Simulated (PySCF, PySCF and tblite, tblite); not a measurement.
# C₅H₆F₂O₂: a scan of ring puckering, part 2 of 4

PySCF and tblite. Atoms count from 0. Earlier steps stand in the parts before.

### 9 Shieldings, coordinate held at 7.3: BHandHLYP/pcSseg-1

Job settings and geometry (Å):

```
{"job": {"kind": "nmr", "xc": "BHandHLYP", "basis": "pcSseg-1", "every": 1, "pop": false}, "charge": 0, "multiplicity": 1}
O     -1.855416    -0.261667    -1.778608
C     -1.078835     0.337718    -1.114685
O     -0.766352     1.648809    -1.092399
C      0.109370     1.498599     0.042248
C     -0.044188    -0.035002    -0.037675
C      1.152157    -0.770922    -0.626164
F      2.166214    -0.837451     0.296004
C     -0.560827    -0.748558     1.207475
F     -1.580592    -0.037010     1.778757
H      1.102010     1.903971    -0.155920
H     -0.326960     1.954378     0.931062
H      0.885257    -1.799229    -0.889934
H      1.550013    -0.249474    -1.502604
H      0.230519    -0.836766     1.960033
H     -0.959162    -1.735008     0.947548
```

The program printed:

```text
coarse grid: 13496 points
cycle   1  E = -543.6396328508  dE =  1.788e+00  |g| = 1.089e+00  |ddm| = 3.427e+00
cycle   2  E = -543.4731669372  dE =  1.665e-01  |g| = 1.506e+00  |ddm| = 1.821e+00
cycle   3  E = -543.8544655566  dE = -3.813e-01  |g| = 1.563e-01  |ddm| = 1.202e+00
cycle   4  E = -543.8576281222  dE = -3.163e-03  |g| = 9.505e-02  |ddm| = 1.534e-01
cycle   5  E = -543.8591430821  dE = -1.515e-03  |g| = 1.347e-02  |ddm| = 6.167e-02
cycle   6  E = -543.8591814984  dE = -3.842e-05  |g| = 5.590e-03  |ddm| = 1.472e-02
cycle   7  E = -543.8591883257  dE = -6.827e-06  |g| = 1.298e-03  |ddm| = 5.228e-03
final grid: 133896 points
cycle   8  E = -543.9250362923  dE = -2.062e-05  |g| = 4.399e-03  |ddm| = 1.496e-02
cycle   9  E = -543.9250350804  dE =  1.212e-06  |g| = 5.365e-03  |ddm| = 6.681e-03
cycle  10  E = -543.9250400536  dE = -4.973e-06  |g| = 5.209e-04  |ddm| = 3.788e-03
cycle  11  E = -543.9250400990  dE = -4.539e-08  |g| = 2.765e-04  |ddm| = 4.476e-04
cycle  12  E = -543.9250401120  dE = -1.305e-08  |g| = 8.986e-05  |ddm| = 2.525e-04
cycle  13  E = -543.9250401139  dE = -1.819e-09  |g| = 2.465e-05  |ddm| = 7.558e-05
cycle  14  E = -543.9250401140  dE = -1.876e-10  |g| = 1.026e-05  |ddm| = 3.852e-05
converged SCF energy = -543.9250401140

GIAO shielding tensors (ppm)
atom      isotropic    diamagn.    paramagn.     s11        s22        s33       span
  0 O     -102.939     400.401    -503.341   -367.269   -189.790    248.241    615.509
  1 C       10.196     253.095    -242.900   -102.039     64.555     68.071    170.111
  2 O       75.444     402.378    -326.935   -135.219    104.891    256.658    391.877
  3 C      121.308     248.818    -127.510     93.625    114.308    155.991     62.366
  4 C      118.326     254.253    -135.927     90.612    120.037    144.329     53.717
  5 C      102.932     237.862    -134.930     72.869     85.437    150.490     77.621
  6 F      439.848     473.775     -33.927    410.045    431.425    478.073     68.028
  7 C      105.870     237.588    -131.718     72.283     85.535    159.792     87.509
  8 F      441.384     473.272     -31.888    414.192    430.583    479.378     65.187
  9 H       27.490      30.506      -3.016     25.000     26.355     31.116      6.116
 10 H       27.103      30.293      -3.190     24.712     26.703     29.895      5.183
 11 H       27.176      28.726      -1.549     23.107     27.849     30.573      7.466
 12 H       26.881      28.696      -1.815     22.871     27.689     30.084      7.213
 13 H       26.970      28.515      -1.545     21.875     28.236     30.798      8.923
 14 H       26.804      28.531      -1.726     22.849     27.155     30.409      7.559
```

It took 35 s on 1 thread of Intel Xeon Platinum 8259CL at 2.50GHz, shared host; peak memory 0.82 GiB.

Key values: HOMO -9.99 eV, LUMO 0.98 eV; dipole 3.27 D.

### 10 Shieldings, coordinate held at 34.1: BHandHLYP/pcSseg-1

Job settings and geometry (Å):

```
{"job": {"kind": "nmr", "xc": "BHandHLYP", "basis": "pcSseg-1", "every": 1, "pop": false}, "charge": 0, "multiplicity": 1}
O     -2.129391     0.026446    -1.529615
C     -1.089014     0.384965    -1.110661
O     -0.293610     1.454058    -1.402795
C      0.073637     1.463764    -0.000945
C     -0.046924    -0.073864    -0.023676
C      1.156904    -0.758694    -0.643603
F      2.185849    -0.803604     0.263703
C     -0.522886    -0.790572     1.233467
F     -1.527832    -0.076271     1.829909
H      1.064620     1.894824     0.154456
H     -0.675154     1.959025     0.614776
H      0.922277    -1.793609    -0.912373
H      1.522482    -0.211245    -1.517242
H      0.287612    -0.874953     1.966101
H     -0.928358    -1.778972     0.992914
```

The program printed:

```text
coarse grid: 13496 points
cycle   1  E = -543.6101103822  dE =  1.810e+00  |g| = 1.097e+00  |ddm| = 3.443e+00
cycle   2  E = -543.4359618189  dE =  1.741e-01  |g| = 1.530e+00  |ddm| = 1.780e+00
cycle   3  E = -543.8288728322  dE = -3.929e-01  |g| = 1.529e-01  |ddm| = 1.163e+00
cycle   4  E = -543.8318883802  dE = -3.016e-03  |g| = 9.360e-02  |ddm| = 1.512e-01
cycle   5  E = -543.8333610175  dE = -1.473e-03  |g| = 1.386e-02  |ddm| = 6.154e-02
cycle   6  E = -543.8334007801  dE = -3.976e-05  |g| = 5.930e-03  |ddm| = 1.546e-02
cycle   7  E = -543.8334084296  dE = -7.649e-06  |g| = 1.373e-03  |ddm| = 5.524e-03
final grid: 133896 points
cycle   8  E = -543.8993034082  dE = -2.055e-05  |g| = 4.485e-03  |ddm| = 1.362e-02
cycle   9  E = -543.8993018626  dE =  1.546e-06  |g| = 5.616e-03  |ddm| = 6.954e-03
cycle  10  E = -543.8993073156  dE = -5.453e-06  |g| = 5.475e-04  |ddm| = 3.893e-03
cycle  11  E = -543.8993073661  dE = -5.048e-08  |g| = 2.797e-04  |ddm| = 4.613e-04
cycle  12  E = -543.8993073795  dE = -1.336e-08  |g| = 8.730e-05  |ddm| = 2.441e-04
cycle  13  E = -543.8993073811  dE = -1.671e-09  |g| = 2.357e-05  |ddm| = 7.410e-05
cycle  14  E = -543.8993073813  dE = -1.689e-10  |g| = 1.042e-05  |ddm| = 3.438e-05
converged SCF energy = -543.8993073813

GIAO shielding tensors (ppm)
atom      isotropic    diamagn.    paramagn.     s11        s22        s33       span
  0 O      -96.727     400.297    -497.023   -368.704   -190.867    269.391    638.096
  1 C       13.165     254.948    -241.783   -100.648     60.636     79.505    180.154
  2 O       92.937     404.434    -311.496    -66.452     69.526    275.738    342.190
  3 C      125.479     250.279    -124.800     92.509    123.987    159.941     67.432
  4 C      111.077     252.071    -140.994     73.729    110.003    149.499     75.770
  5 C      102.430     238.096    -135.665     73.704     84.816    148.771     75.067
  6 F      438.414     473.690     -35.277    410.190    421.181    483.870     73.680
  7 C      106.573     237.172    -130.599     73.170     85.241    161.307     88.137
  8 F      443.387     472.964     -29.577    409.693    437.964    482.504     72.811
  9 H       27.597      30.466      -2.869     25.155     25.958     31.679      6.524
 10 H       27.620      30.603      -2.984     24.850     26.744     31.264      6.414
 11 H       27.202      28.558      -1.356     22.945     27.810     30.851      7.906
 12 H       26.739      28.421      -1.682     22.483     27.915     29.820      7.337
 13 H       27.023      28.181      -1.158     21.926     28.396     30.748      8.822
 14 H       26.882      28.247      -1.365     22.967     27.232     30.446      7.479
```

Run time: 33 s. Hardware: 1 thread of Intel Xeon Platinum 8259CL at 2.50GHz, shared host; peak memory 0.82 GiB.

In short: HOMO -9.94 eV, LUMO 0.78 eV; dipole 2.77 D.

### 11 Shieldings, coordinate held at -27.4: BHandHLYP/pcSseg-1

Job settings and geometry (Å):

```
{"job": {"kind": "nmr", "xc": "BHandHLYP", "basis": "pcSseg-1", "every": 1, "pop": false}, "charge": 0, "multiplicity": 1}
O     -1.544097    -0.086677    -2.107250
C     -1.076307     0.378655    -1.126528
O     -1.276886     1.554304    -0.488144
C      0.072345     1.486918     0.023803
C     -0.011059    -0.051649    -0.071204
C      1.195173    -0.831519    -0.572645
F      2.162534    -0.901196     0.400204
C     -0.593268    -0.712011     1.176045
F     -1.621730     0.009731     1.706386
H      0.784240     1.942969    -0.662766
H      0.144602     1.929279     1.018748
H      0.918301    -1.859904    -0.824550
H      1.652222    -0.345919    -1.439869
H      0.179841    -0.786320     1.950491
H     -0.985700    -1.705362     0.931697
```

The program printed:

```text
coarse grid: 13496 points
cycle   1  E = -543.6174817288  dE =  1.809e+00  |g| = 1.098e+00  |ddm| = 3.442e+00
cycle   2  E = -543.4506740574  dE =  1.668e-01  |g| = 1.518e+00  |ddm| = 1.830e+00
cycle   3  E = -543.8368927636  dE = -3.862e-01  |g| = 1.453e-01  |ddm| = 1.187e+00
cycle   4  E = -543.8394935346  dE = -2.601e-03  |g| = 9.539e-02  |ddm| = 1.519e-01
cycle   5  E = -543.8410230494  dE = -1.530e-03  |g| = 1.381e-02  |ddm| = 6.272e-02
cycle   6  E = -543.8410630836  dE = -4.003e-05  |g| = 5.770e-03  |ddm| = 1.539e-02
cycle   7  E = -543.8410703798  dE = -7.296e-06  |g| = 1.299e-03  |ddm| = 5.286e-03
final grid: 133896 points
cycle   8  E = -543.9068040085  dE = -2.088e-05  |g| = 4.415e-03  |ddm| = 1.546e-02
cycle   9  E = -543.9068026743  dE =  1.334e-06  |g| = 5.441e-03  |ddm| = 6.916e-03
cycle  10  E = -543.9068078381  dE = -5.164e-06  |g| = 5.537e-04  |ddm| = 3.855e-03
cycle  11  E = -543.9068078906  dE = -5.244e-08  |g| = 2.732e-04  |ddm| = 4.662e-04
cycle  12  E = -543.9068079034  dE = -1.283e-08  |g| = 9.155e-05  |ddm| = 2.521e-04
cycle  13  E = -543.9068079052  dE = -1.853e-09  |g| = 2.447e-05  |ddm| = 7.896e-05
cycle  14  E = -543.9068079054  dE = -1.846e-10  |g| = 9.998e-06  |ddm| = 3.682e-05
converged SCF energy = -543.9068079054

GIAO shielding tensors (ppm)
atom      isotropic    diamagn.    paramagn.     s11        s22        s33       span
  0 O      -95.615     400.523    -496.138   -365.581   -178.696    257.433    623.014
  1 C       10.632     254.272    -243.640   -103.164     62.746     72.314    175.479
  2 O       72.810     403.166    -330.356   -127.046     88.942    256.534    383.580
  3 C      119.147     249.756    -130.608     91.160    116.859    149.423     58.262
  4 C      116.490     252.829    -136.339     74.825    119.344    155.302     80.476
  5 C      104.899     237.505    -132.606     72.274     85.904    156.518     84.244
  6 F      447.158     473.354     -26.195    412.906    449.962    478.607     65.701
  7 C      105.957     237.434    -131.476     74.536     85.587    157.750     83.214
  8 F      438.470     472.967     -34.497    406.024    434.493    474.893     68.869
  9 H       27.796      30.934      -3.137     25.114     26.460     31.816      6.702
 10 H       27.366      30.195      -2.829     24.963     26.315     30.820      5.858
 11 H       27.224      28.548      -1.323     23.176     27.892     30.605      7.429
 12 H       26.943      28.716      -1.772     22.788     27.914     30.128      7.339
 13 H       26.633      28.385      -1.752     21.671     27.630     30.599      8.929
 14 H       26.854      28.447      -1.593     22.730     27.091     30.741      8.011
```

Wall time 33 s (1 thread of Intel Xeon Platinum 8259CL at 2.50GHz, shared host); peak memory 0.82 GiB.

In short: HOMO -9.92 eV, LUMO 0.89 eV; dipole 3.16 D.

### 12 Shieldings, coordinate held at -14: BHandHLYP/pcSseg-1

Job settings and geometry (Å):

```
{"job": {"kind": "nmr", "xc": "BHandHLYP", "basis": "pcSseg-1", "every": 1, "pop": false}, "charge": 0, "multiplicity": 1}
O     -1.671454    -0.227332    -1.968325
C     -1.080538     0.347977    -1.118110
O     -1.123728     1.634837    -0.720907
C      0.089428     1.499167     0.045359
C     -0.016264    -0.036724    -0.069084
C      1.185422    -0.808757    -0.594230
F      2.167680    -0.876603     0.362796
C     -0.585381    -0.717283     1.174420
F     -1.609817     0.009724     1.710496
H      0.936446     1.940862    -0.478802
H     -0.019923     1.927024     1.042275
H      0.906631    -1.837537    -0.844016
H      1.625747    -0.318820    -1.468136
H      0.188195    -0.800616     1.946173
H     -0.985358    -1.704728     0.921604
```

The program printed:

```text
coarse grid: 13496 points
cycle   1  E = -543.6344034196  dE =  1.795e+00  |g| = 1.092e+00  |ddm| = 3.431e+00
cycle   2  E = -543.4689861313  dE =  1.654e-01  |g| = 1.508e+00  |ddm| = 1.833e+00
cycle   3  E = -543.8507121671  dE = -3.817e-01  |g| = 1.518e-01  |ddm| = 1.203e+00
cycle   4  E = -543.8536309446  dE = -2.919e-03  |g| = 9.556e-02  |ddm| = 1.533e-01
cycle   5  E = -543.8551633412  dE = -1.532e-03  |g| = 1.356e-02  |ddm| = 6.243e-02
cycle   6  E = -543.8552023294  dE = -3.899e-05  |g| = 5.603e-03  |ddm| = 1.490e-02
cycle   7  E = -543.8552092257  dE = -6.896e-06  |g| = 1.282e-03  |ddm| = 5.237e-03
final grid: 133896 points
cycle   8  E = -543.9208750315  dE = -2.067e-05  |g| = 4.375e-03  |ddm| = 1.476e-02
cycle   9  E = -543.9208739272  dE =  1.104e-06  |g| = 5.276e-03  |ddm| = 6.657e-03
cycle  10  E = -543.9208787390  dE = -4.812e-06  |g| = 5.186e-04  |ddm| = 3.727e-03
cycle  11  E = -543.9208787839  dE = -4.498e-08  |g| = 2.672e-04  |ddm| = 4.454e-04
cycle  12  E = -543.9208787961  dE = -1.216e-08  |g| = 8.986e-05  |ddm| = 2.485e-04
cycle  13  E = -543.9208787979  dE = -1.801e-09  |g| = 2.456e-05  |ddm| = 7.602e-05
cycle  14  E = -543.9208787981  dE = -1.796e-10  |g| = 1.021e-05  |ddm| = 3.823e-05
converged SCF energy = -543.9208787981

GIAO shielding tensors (ppm)
atom      isotropic    diamagn.    paramagn.     s11        s22        s33       span
  0 O     -100.782     400.451    -501.233   -366.063   -185.210    248.929    614.992
  1 C       10.010     253.267    -243.258   -103.047     64.820     68.257    171.304
  2 O       70.253     402.341    -332.088   -145.376    104.095    252.040    397.416
  3 C      119.168     248.993    -129.825     92.820    113.492    151.191     58.371
  4 C      118.895     254.003    -135.108     84.786    122.756    149.143     64.357
  5 C      104.317     237.408    -133.092     72.569     85.740    154.640     82.071
  6 F      445.275     473.523     -28.248    412.244    444.934    478.646     66.402
  7 C      105.271     237.807    -132.536     73.055     85.337    157.421     84.367
  8 F      441.073     473.300     -32.227    412.276    434.527    476.415     64.139
  9 H       27.507      30.754      -3.247     24.961     26.391     31.169      6.208
 10 H       27.262      30.167      -2.904     24.925     26.480     30.382      5.457
 11 H       27.184      28.615      -1.431     23.144     27.850     30.558      7.414
 12 H       26.893      28.721      -1.828     22.829     27.739     30.111      7.282
 13 H       26.766      28.577      -1.811     21.782     27.849     30.667      8.885
 14 H       26.821      28.615      -1.795     22.808     27.088     30.567      7.760
```

It took 32 s on 1 thread of Intel Xeon Platinum 8259CL at 2.50GHz, shared host; peak memory 0.82 GiB.

Key values: HOMO -9.96 eV, LUMO 0.94 eV; dipole 3.33 D.

### 13 Shieldings, coordinate held at 0.2: BHandHLYP/pcSseg-1

Job settings and geometry (Å):

```
{"job": {"kind": "nmr", "xc": "BHandHLYP", "basis": "pcSseg-1", "every": 1, "pop": false}, "charge": 0, "multiplicity": 1}
O     -1.781796    -0.274699    -1.847082
C     -1.076421     0.337419    -1.117579
O     -0.891996     1.663930    -0.979805
C      0.104190     1.501777     0.048410
C     -0.037180    -0.032411    -0.045336
C      1.159034    -0.781348    -0.617768
F      2.167474    -0.848740     0.310497
C     -0.568758    -0.738859     1.198461
F     -1.587836    -0.022478     1.763141
H      1.065364     1.915105    -0.257641
H     -0.228772     1.946052     0.986880
H      0.884944    -1.809569    -0.874718
H      1.566897    -0.270860    -1.496169
H      0.218411    -0.829032     1.955353
H     -0.970347    -1.723897     0.938495
```

The program printed:

```text
coarse grid: 13496 points
cycle   1  E = -543.6403444885  dE =  1.788e+00  |g| = 1.089e+00  |ddm| = 3.426e+00
cycle   2  E = -543.4748869880  dE =  1.655e-01  |g| = 1.505e+00  |ddm| = 1.821e+00
cycle   3  E = -543.8552627903  dE = -3.804e-01  |g| = 1.555e-01  |ddm| = 1.201e+00
cycle   4  E = -543.8583782888  dE = -3.115e-03  |g| = 9.521e-02  |ddm| = 1.536e-01
cycle   5  E = -543.8598985415  dE = -1.520e-03  |g| = 1.346e-02  |ddm| = 6.182e-02
cycle   6  E = -543.8599369626  dE = -3.842e-05  |g| = 5.557e-03  |ddm| = 1.467e-02
cycle   7  E = -543.8599437215  dE = -6.759e-06  |g| = 1.282e-03  |ddm| = 5.208e-03
final grid: 133896 points
cycle   8  E = -543.9255243896  dE = -2.073e-05  |g| = 4.360e-03  |ddm| = 1.542e-02
cycle   9  E = -543.9255231253  dE =  1.264e-06  |g| = 5.360e-03  |ddm| = 6.577e-03
cycle  10  E = -543.9255280867  dE = -4.961e-06  |g| = 5.334e-04  |ddm| = 3.798e-03
cycle  11  E = -543.9255281344  dE = -4.770e-08  |g| = 2.791e-04  |ddm| = 4.521e-04
cycle  12  E = -543.9255281476  dE = -1.324e-08  |g| = 8.775e-05  |ddm| = 2.590e-04
cycle  13  E = -543.9255281494  dE = -1.747e-09  |g| = 2.442e-05  |ddm| = 7.542e-05
cycle  14  E = -543.9255281495  dE = -1.785e-10  |g| = 1.028e-05  |ddm| = 3.865e-05
converged SCF energy = -543.9255281495

GIAO shielding tensors (ppm)
atom      isotropic    diamagn.    paramagn.     s11        s22        s33       span
  0 O     -101.287     400.410    -501.697   -364.312   -186.182    246.632    610.945
  1 C       10.113     252.991    -242.878   -102.266     65.795     66.810    169.076
  2 O       72.326     402.166    -329.839   -144.322    107.338    253.963    398.284
  3 C      120.466     248.695    -128.229     93.850    113.124    154.424     60.574
  4 C      119.032     254.528    -135.496     90.920    121.367    144.810     53.891
  5 C      103.252     237.729    -134.477     72.586     85.516    151.655     79.069
  6 F      441.447     473.713     -32.266    410.529    435.965    477.848     67.320
  7 C      105.590     237.621    -132.032     72.223     85.472    159.073     86.850
  8 F      441.427     473.318     -31.890    414.704    431.037    478.541     63.837
  9 H       27.445      30.557      -3.112     24.953     26.371     31.011      6.058
 10 H       27.108      30.208      -3.100     24.759     26.638     29.926      5.167
 11 H       27.175      28.728      -1.553     23.125     27.864     30.537      7.412
 12 H       26.879      28.750      -1.871     22.864     27.699     30.074      7.210
 13 H       26.909      28.544      -1.635     21.840     28.127     30.761      8.921
 14 H       26.793      28.566      -1.774     22.817     27.132     30.428      7.611
```

Wall time 32 s (1 thread of Intel Xeon Platinum 8259CL at 2.50GHz, shared host); peak memory 0.82 GiB.

In short: HOMO -9.98 eV, LUMO 1.00 eV; dipole 3.31 D.

### 14 Shieldings, coordinate held at 14.3: BHandHLYP/pcSseg-1

Job settings and geometry (Å):

```
{"job": {"kind": "nmr", "xc": "BHandHLYP", "basis": "pcSseg-1", "every": 1, "pop": false}, "charge": 0, "multiplicity": 1}
O     -1.919258    -0.226948    -1.723030
C     -1.077998     0.341291    -1.114661
O     -0.632640     1.614306    -1.195752
C      0.109957     1.493464     0.034390
C     -0.052019    -0.039775    -0.028385
C      1.143668    -0.760886    -0.635151
F      2.167403    -0.823653     0.276205
C     -0.552056    -0.758447     1.218954
F     -1.568398    -0.049215     1.800044
H      1.119645     1.895031    -0.056144
H     -0.425442     1.964092     0.858371
H      0.884834    -1.790247    -0.902394
H      1.527973    -0.229303    -1.511475
H      0.245445    -0.845856     1.964904
H     -0.951436    -1.745072     0.961733
```

The program printed:

```text
coarse grid: 13496 points
cycle   1  E = -543.6367814120  dE =  1.791e+00  |g| = 1.090e+00  |ddm| = 3.429e+00
cycle   2  E = -543.4691700178  dE =  1.676e-01  |g| = 1.509e+00  |ddm| = 1.822e+00
cycle   3  E = -543.8518966578  dE = -3.827e-01  |g| = 1.563e-01  |ddm| = 1.201e+00
cycle   4  E = -543.8550621927  dE = -3.166e-03  |g| = 9.485e-02  |ddm| = 1.529e-01
cycle   5  E = -543.8565707703  dE = -1.509e-03  |g| = 1.351e-02  |ddm| = 6.162e-02
cycle   6  E = -543.8566093215  dE = -3.855e-05  |g| = 5.652e-03  |ddm| = 1.485e-02
cycle   7  E = -543.8566162841  dE = -6.963e-06  |g| = 1.322e-03  |ddm| = 5.276e-03
final grid: 133896 points
cycle   8  E = -543.9225360825  dE = -2.088e-05  |g| = 4.361e-03  |ddm| = 1.410e-02
cycle   9  E = -543.9225349589  dE =  1.124e-06  |g| = 5.282e-03  |ddm| = 6.728e-03
cycle  10  E = -543.9225397865  dE = -4.828e-06  |g| = 5.201e-04  |ddm| = 3.750e-03
cycle  11  E = -543.9225398315  dE = -4.500e-08  |g| = 2.738e-04  |ddm| = 4.462e-04
cycle  12  E = -543.9225398443  dE = -1.277e-08  |g| = 9.041e-05  |ddm| = 2.464e-04
cycle  13  E = -543.9225398461  dE = -1.817e-09  |g| = 2.447e-05  |ddm| = 7.488e-05
cycle  14  E = -543.9225398463  dE = -1.789e-10  |g| = 1.039e-05  |ddm| = 3.744e-05
converged SCF energy = -543.9225398463

GIAO shielding tensors (ppm)
atom      isotropic    diamagn.    paramagn.     s11        s22        s33       span
  0 O     -105.237     400.410    -505.648   -372.489   -195.091    251.868    624.357
  1 C       10.196     253.398    -243.202   -102.026     63.226     69.388    171.414
  2 O       79.742     402.758    -323.015   -121.279    100.212    260.294    381.572
  3 C      122.302     249.077    -126.775     93.047    116.312    157.548     64.501
  4 C      117.201     253.730    -136.529     88.126    118.648    144.829     56.703
  5 C      102.577     238.038    -135.461     73.031     85.286    149.414     76.383
  6 F      438.491     473.800     -35.309    410.022    426.687    478.765     68.743
  7 C      106.247     237.458    -131.212     72.526     85.595    160.619     88.092
  8 F      441.535     473.161     -31.625    413.077    431.243    480.287     67.210
  9 H       27.555      30.485      -2.930     25.088     26.308     31.268      6.180
 10 H       27.156      30.401      -3.245     24.686     26.724     30.058      5.371
 11 H       27.183      28.729      -1.546     23.073     27.853     30.622      7.548
 12 H       26.886      28.631      -1.746     22.848     27.745     30.065      7.217
 13 H       27.013      28.437      -1.424     21.908     28.319     30.811      8.903
 14 H       26.822      28.460      -1.637     22.879     27.190     30.398      7.519
```

Wall time 32 s (1 thread of Intel Xeon Platinum 8259CL at 2.50GHz, shared host); peak memory 0.82 GiB.

This run: HOMO -10.00 eV, LUMO 0.93 eV; dipole 3.17 D.

(Part 2 of 4 ends here.)
